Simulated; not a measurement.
What does this script print? It uses the Python package of the program (0.2.0).

The script reads `ch4alops.xyz`:
```text
9

O    -0.21860    1.80070   -1.44420
P     1.08750    1.84440   -0.37640
Al    0.69980   -0.34410    0.31780
C    -0.56760   -1.48180    1.07220
S     0.12550   -2.52300   -0.22490
H    -1.00810    2.24980   -0.92700
H     2.06390    1.46080   -1.40340
H    -1.64860   -1.19290    0.82830
H    -0.44540   -1.86030    2.14060
```

Script `bde_ch4alops.py`:
```python
import dft as az


def energy(molecule, charge=0, unpaired=0):
    calc = molecule.calculation().basis(gaussian="6-31G*").functional("hf")
    if charge:
        calc = calc.charge(charge)
    if unpaired:
        calc = calc.spin("collinear", total=unpaired)
    report = calc.run(threads=1).report
    if report["published_state_doubts"]:
        print("  doubts:", report["published_state_doubts"])
    return report["free_energy_ev"]

def without(molecule, index):
    rest = az.Crystal.molecule()
    for i, site in enumerate(molecule.cartesian_sites):
        if i != index:
            rest = rest.atom(site.symbol, site.position_ang)
    return rest


def main() -> None:
    mol = az.Crystal.molecule_from_extxyz("ch4alops.xyz")

    whole = energy(mol, 0)
    hydrogen = energy(az.Crystal.molecule().atom("H", (0, 0, 0)), 0, 1)
    print(f"E(molecule) = {whole:.5f} eV, E(H) = {hydrogen:.5f} eV")
    for index in [5, 6, 8]:
        radical = energy(without(mol, index), 0, 1)
        print(f"H{index}: homolysis {(radical + hydrogen - whole):.3f} eV")


if __name__ == "__main__":
    main()
```

```console
$ python bde_ch4alops.py
E(molecule) = -29800.60410 eV, E(H) = -13.55761 eV
H5: homolysis 2.955 eV
H6: homolysis 2.563 eV
H8: homolysis 3.497 eV
```

Reading the output:
- Total energies depend on the basis set; only differences at equal settings carry meaning.
- The geometry is a force-field or estimated start, not a minimum of this method, and the basis set is short of its limit. All parts are taken at fixed geometry, without zero-point energy.
- Hartree-Fock leaves correlation out, so bond, atomisation and ionisation energies come out well too low.
- The whole script took 43 s on 1 thread of Intel(R) Xeon(R) Platinum 8259CL CPU @ 2.50GHz (Skylake/Cascade Lake), on a shared host, peak memory 0.34 GiB.

(Lines on the test bed's own set-up are left out of the output.)
